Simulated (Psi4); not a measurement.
# BGeH3Cl2 (SMILES Cl[B](Cl)[GeH3]) at B3LYP/cc-pVDZ

Aim: the vertical ionisation energy of BGeH3Cl2 at B3LYP/cc-pVDZ, from 2 runs. 

The calculation is run with Psi4 1.11.

4 further runs of the same task are left out: 4 set aside as unsound or not needed. Runs told in other sessions of the task aren't counted.

### Step 1. The system as given

The species is BGeH3Cl2 (7 atoms), meant as a singlet with charge 0. As SMILES, `Cl[B](Cl)[GeH3]`. The coordinates come from a PBE0-D4/def2-TZVP relaxation.

Bond lengths: Cl1–B2 1.741 Å, B2–Cl3 1.743 Å, B2–Ge4 2.068 Å, Ge4–H5 1.538 Å, Ge4–H6 1.538 Å, Ge4–H7 1.535 Å. Angles: Cl1–B2–Cl3 118.5°, Cl1–B2–Ge4 121.7°, Cl3–B2–Ge4 119.8°, B2–Ge4–H5 109.4°, B2–Ge4–H6 109.3°, B2–Ge4–H7 111.8°, H5–Ge4–H6 107.9°, H5–Ge4–H7 109.2°, H6–Ge4–H7 109.2°.

### Step 2. The energy at B3LYP/cc-pVDZ

The input, bcl2geh3.dat:

```
memory 1.6 GB

molecule geom {
  0 1
  Cl     1.749500    -1.428200     1.208700
  B      0.206400    -1.021900     0.511500
  Cl    -1.082400    -2.191800     0.604700
  Ge    -0.123100     0.798500    -0.412200
  H     -0.556200     0.560600    -1.868300
  H     -1.266100     1.534300     0.306700
  H      1.133300     1.680500    -0.396700
  symmetry c1
}

set basis cc-pVDZ
set reference rks
set puream true
set scf_type pk
set dft_radial_points 75
set dft_spherical_points 302

e_tot = energy("b3lyp")
```

Command:

```
$ psi4 bcl2geh3.dat bcl2geh3.out -n 1
```

bcl2geh3.out, cut to the lines that bear on the results:

```text
[...]
  Running in c1 symmetry.
[...]
  Nuclear repulsion =  367.128455884468622
[...]
  Multiplicity = 1
[...]
  Nalpha       = 37
  Nbeta        = 37
[...]
    Number of basis functions: 92
[...]
   @RKS iter   1: -3023.33652453928744   -2.56252e+00   1.33068e-02 DIIS/ADIIS
[...]
   @RKS iter   8: -3024.17709098346313   -2.53108e-08   3.34429e-07 DIIS
[...]
    Orbital Energies [Eh]
    ---------------------
    Doubly Occupied:
       1A   -398.779131     2A   -101.560809     3A   -101.560399
       4A    -49.822637     5A    -44.344285     6A    -44.344221
       7A    -44.344146     8A     -9.480697     9A     -9.480315
      10A     -7.240381    11A     -7.239998    12A     -7.235933
      13A     -7.235472    14A     -7.233393    15A     -7.233096
      16A     -6.864964    17A     -6.236224    18A     -4.406939
      19A     -4.406796    20A     -4.406353    21A     -1.225803
      22A     -1.225703    23A     -1.224608    24A     -1.222976
      25A     -1.222971    26A     -0.877785    27A     -0.841993
      28A     -0.576854    29A     -0.505052    30A     -0.439367
      31A     -0.397249    32A     -0.391991    33A     -0.349060
      34A     -0.345597    35A     -0.342389    36A     -0.323217
[...]
  @RKS Final Energy: -3024.17709098346313
   => Energetics <=
    Nuclear Repulsion Energy =            367.1284558844686217
    One-Electron Energy =               -4932.0536397709693119
    Two-Electron Energy =                1654.0603005344298708
    DFT Exchange-Correlation Energy =    -113.3122076313923117
    Empirical Dispersion Energy =           0.0000000000000000
    VV10 Nonlocal Energy =                  0.0000000000000000
    Total Energy =                      -3024.1770909834622216
[...]
 Multipole Moments:
 ------------------------------------------------------------------------------------
     Multipole            Electronic (a.u.)      Nuclear  (a.u.)        Total (a.u.)
 ------------------------------------------------------------------------------------
 L = 1.  Multiply by 2.5417464519 to convert [e a0] to [Debye]
 Dipole X            :         -0.6421972            0.6361425           -0.0060546
 Dipole Y            :          4.1862134           -4.0974891            0.0887243
 Dipole Z            :         -2.0887454            2.0468366           -0.0419088
 Magnitude           :                                                    0.0983108
[...]
```

Run time: 35 s. Hardware: 1 thread of Intel Xeon at 2.60GHz (Ice Lake), shared host; peak memory 0.91 GiB.

### Step 3. The doublet cation, same level

The input, bcl2geh3.dat:

```
memory 1600 MB

molecule {
  1 2
  Cl     1.749500    -1.428200     1.208700
  B      0.206400    -1.021900     0.511500
  Cl    -1.082400    -2.191800     0.604700
  Ge    -0.123100     0.798500    -0.412200
  H     -0.556200     0.560600    -1.868300
  H     -1.266100     1.534300     0.306700
  H      1.133300     1.680500    -0.396700
  units angstrom
  symmetry c1
}

set reference uks
set puream true
set scf_type pk
set dft_radial_points 75
set dft_spherical_points 302
set maxiter 100

e_tot, wfn = energy("b3lyp/cc-pVDZ", return_wfn=True)
```

Command:

```
$ psi4 -i bcl2geh3.dat -o bcl2geh3.out -n 1
```

bcl2geh3.out, cut to the lines that bear on the results:

```text
[...]
  Running in c1 symmetry.
[...]
  Nuclear repulsion =  367.128455884468622
[...]
  Multiplicity = 2
[...]
  Nalpha       = 37
  Nbeta        = 36
[...]
    Number of basis functions: 92
[...]
   @UKS iter   1: -3022.92342255288531   -2.14942e+00   1.32410e-02 ADIIS/DIIS
[...]
   @UKS iter  11: -3023.80202871439224   -7.67914e-08   7.48585e-07 DIIS
[...]
   @S^2 Observed:                7.525269556E-01
[...]
  @UKS Final Energy: -3023.80202871439224
   => Energetics <=
    Nuclear Repulsion Energy =            367.1284558844686217
    One-Electron Energy =               -4915.0838616267774341
    Two-Electron Energy =                1637.1820334932688183
    DFT Exchange-Correlation Energy =    -113.0286564653531372
    Empirical Dispersion Energy =           0.0000000000000000
    VV10 Nonlocal Energy =                  0.0000000000000000
    Total Energy =                      -3023.8020287143922360
  UHF NO Occupations:
  HONO-2 :   35  A 1.9995665
  HONO-1 :   36  A 1.9994808
[...]
 Multipole Moments:
 ------------------------------------------------------------------------------------
     Multipole            Electronic (a.u.)      Nuclear  (a.u.)        Total (a.u.)
 ------------------------------------------------------------------------------------
 L = 1.  Multiply by 2.5417464519 to convert [e a0] to [Debye]
 Dipole X            :         -0.6273777            0.6361425            0.0087648
 Dipole Y            :          4.0428328           -4.0974891           -0.0546562
 Dipole Z            :         -2.0191118            2.0468366            0.0277248
 Magnitude           :                                                    0.0619095
[...]
```

Run time: 39 s. Hardware: 1 thread of Intel Xeon at 2.60GHz (Ice Lake), shared host; peak memory 0.91 GiB.

### Step 4. What came out

Level: B3LYP/cc-pVDZ.

| quantity | value |
| --- | --- |
| singlet BGeH3Cl2: total energy | -3024.17709 Eh |
| singlet BGeH3Cl2: dipole moment | 0.25 D |
| singlet BGeH3Cl2: HOMO energy | -7.96 eV |
| singlet BGeH3Cl2: LUMO energy | -2.08 eV |
| singlet BGeH3Cl2: HOMO–LUMO gap | 5.88 eV |
| doublet cation: total energy | -3023.80203 Eh |
| doublet cation: HOMO energy (highest over α and β) | -14.36 eV |
| doublet cation: LUMO energy (lowest over α and β) | -12.44 eV |
| doublet cation: ⟨S²⟩ | 0.753 |
| vertical ionisation energy (to the doublet cation) | 10.206 eV |

**Reading.** Removing an electron at fixed nuclei costs 10.21 eV (985 kJ/mol). −ε(HOMO) before ionisation, 7.96 eV, is 2.24 eV below this ionisation energy.
